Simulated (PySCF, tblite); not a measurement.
# C5H8NOSe radical: geometry, infrared bands and EPR parameters

What infrared bands and EPR parameters should C5H8NOSe radical (`O=CN[C@@H]1[CH]CC[Se]1`) show?

Programs: tblite 0.8.0 and PySCF 2.14.0, with density-fitted response routines of our own. Each step states its level of theory. These are calculated values for one molecule in the gas phase, unless marked as measured. Atoms count from 0, in the outputs and in this text.

## 1. The starting structure

16 atoms, charge 0, multiplicity 2; geometry from: force field or distance geometry start.

Bonds of the start (Å): O0–C1 1.28, C1–N2 1.42, N2–C3 1.47, C3–C4 1.48, C4–C5 1.48, C5–C6 1.53, C6–Se7 1.96, Se7–C3 1.96, C1–H8 1.10, N2–H9 1.06, C3–H10 1.11, C4–H11 1.13, C5–H12 1.12, C5–H13 1.10, C6–H14 1.09, C6–H15 1.11.

## 2. Relaxing the molecule with GFN2-xTB

What the job is given:

```
{"job": {"kind": "relax", "xc": "GFN2-xTB", "basis": "xTB"}, "charge": 0, "multiplicity": 2}
O      2.963600    -1.072100     1.539300
C      2.948100    -0.294000     0.529100
N      1.731400     0.144500    -0.049300
C      0.423700    -0.272600     0.483400
C     -0.456100    -0.786700    -0.589900
C     -1.853600    -0.305800    -0.458300
C     -1.852200     1.226400    -0.381900
Se    -0.478600     1.386100     1.013900
H      3.899500     0.050700     0.090500
H      1.716500     0.793000    -0.887700
H      0.565600    -0.943600     1.351300
H     -0.484400    -1.912400    -0.482300
H     -2.339000    -0.707200     0.464400
H     -2.480800    -0.605400    -1.315300
H     -1.473400     1.713700    -1.282500
H     -2.837900     1.594300    -0.036100
```

Launch:

```console
> OMP_NUM_THREADS=1 python probes_run.py task.json out
```

This one command runs all jobs of the session in turn.

**Question.** This job is followed by: GFN2-xTB harmonic vibrations, gas phase; UKS B3LYP, def2-TZVP-core on Se, pcH-1 on C H N O, non-relativistic, mean-field spin-orbit, GIAO. What will the session give for the following? strongest single infrared mode (GFN2-xTB); zero-point energy (GFN2-xTB); g(iso) (B3LYP); ⟨S²⟩; largest a(iso); potential on the surface of density 0.002 e/bohr³, 1st and 99th percentile; property runs in this session.

The runs gave:

| quantity | value |
| --- | --- |
| strongest single infrared mode (GFN2-xTB) | 1763 cm⁻¹, 728 km/mol |
| zero-point energy (GFN2-xTB) | 76.6 kcal/mol |
| g(iso) (B3LYP) | 3.04798 |
| ⟨S²⟩ | 0.753 (exact 0.75) |
| largest a(iso) | 1H on H15, 62.6 MHz |
| potential on the surface of density 0.002 e/bohr³, 1st and 99th percentile | -1.82 V and 2.33 V |
| property runs in this session | 1, of which 0 failed and 1 gave unsound results |

What this shows: Over 155 steps the energy fell by 1.915 eV; of the close pairs, C3–Se7 changed most, 1.961 to 3.758 Å. The frame itself reshapes: C3···Se7 goes from 1.96 to 3.76 Å. All 42 modes are real, so the xTB geometry is a minimum. The strongest single mode, at 1763 cm⁻¹, moves mainly C1 and O0. GFN2-xTB is a fitted tight-binding method: band positions and strengths are rough. Its intensities can rank the bands wrongly. The structure rearranged or came apart on optimisation; the results belong to the end geometry, not to the formula as drawn. Se7 carries the largest spin population, 0.99 e. The isotropic g lies 1045.7 ppt above the free-electron value. These values are not to be trusted: the run shows nearly degenerate orbitals, where second-order g theory doesn't apply. The hyperfine terms hold no scalar relativity, which the heavier nuclei need. Their spin-orbit part is missing too, as the state is near-degenerate. The conformer search found further structures of the same energy, which may be mirror or relabelled copies of this one.

Wall time of the runs with 16 atoms in the input: PySCF, 4.8 min. They ran on one thread of Arm Neoverse V1. The hosts were shared with other jobs.
